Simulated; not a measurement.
**F on a Hf(110) slab cut from the Im-3m phase: a line through an energy map**

Computed with an electronic-structure code (DFT PBE, scalar-relativistic, plane waves, PAW, unless a step's input says otherwise).

## 1. The starting structure

It takes space group Cm (No. 8, monoclinic). Conventional cell: a = 3.545 Å, b = 5.013 Å, c = 20.281 Å, α = 90.00°, β = 90.00°, γ = 90.00°. Hf (site symmetry m) is surrounded by 6 Hf at 2.98 to 3.07 Å. Around Hf (site symmetry m) lie 8 Hf at 2.97 to 3.07 Å. Hf (site symmetry m) has 1 F at 1.91 Å as nearest neighbours. Around F (site symmetry m) lie 1 Hf at 1.91 Å.

Structure file:

```
Hf F
1.0
     3.06974    0.00000    0.00000
    -1.02325    2.89417    0.00000
     0.00000    0.00000   20.28141
Hf F
3 1
Direct
  0.50000 0.50000 0.19722
  0.00000 0.00000 0.31534
  0.50000 0.50000 0.43298
  0.66667 0.66667 0.52240
```

This is the start of the line's first point, built on a substrate relaxed beforehand with the same method.

## 2. Plan of the line

Atoms count from 1 in the order of the input.

F is moved over the surface cell; relaxed at each place: the height of the adsorbate's atoms; substrate rigid; the origin of the map has the adsorbate above Hf3.

The axes are (1) position of F4 along the first surface vector, from above Hf3: 6 values from 0.000 to 0.833, periodic; (2) position of F4 along the second surface vector, from above Hf3: 6 values from 0.000 to 0.833, periodic.

Relaxed at each point: the height of the adsorbate's atoms; substrate rigid. Points are written as (first, second).

The two vectors of the plane (Å): (3.070, 0.000, 0.000); (-1.023, 2.894, 0.000).

## 3. Point (1/6, 1/6) of the map's two axes

input.yaml

```yaml
crystal:
  lattice:
    - [3.0697355019, 0.0, 0.0]
    - [-1.0232451673, 2.8941743865, 0.0]
    - [0.0, 0.0, 20.281408203]
  atoms:
    - { symbol: Hf, position: [0.5, 0.5, 0.1972249639] }
    - { symbol: Hf, position: [0.0, 0.0, 0.315343605] }
    - { symbol: Hf, position: [0.5, 0.5, 0.4329782289] }
    - { symbol: F, position: [0.6666666667, 0.6666666667, 0.5224028405] }
basis:
  ecutwfc: 420
kpoints:
  mp_grid: { grid: [9, 9, 1] }
hamiltonian:
  xc: pbe
scf:
  occupations: { method: gaussian, width: 0.1 }
output:
  forces: true
  eigenvalues: true
relax:
  adjacent_minimum: "off"
  f_tol: 0.025
  max_steps: 16
  constraints: [{ sites: [0, 1, 2] }, { sites: [3], fix: xy }]
efield:
  axis: 3
  dipole_correction: true
  ramp_width: 0.04
```

On the command line:

```bash
$ dft run input.yaml --threads 1 --pin off --max-ram 3072MiB --backend cpu --events-out ev --progress --plain --runs-dir out
```

**Question.** How long does this run take on 1 thread of Arm Neoverse V1, shared host, and how much memory does it need?

About 43 s, with a peak of 0.48 GiB.
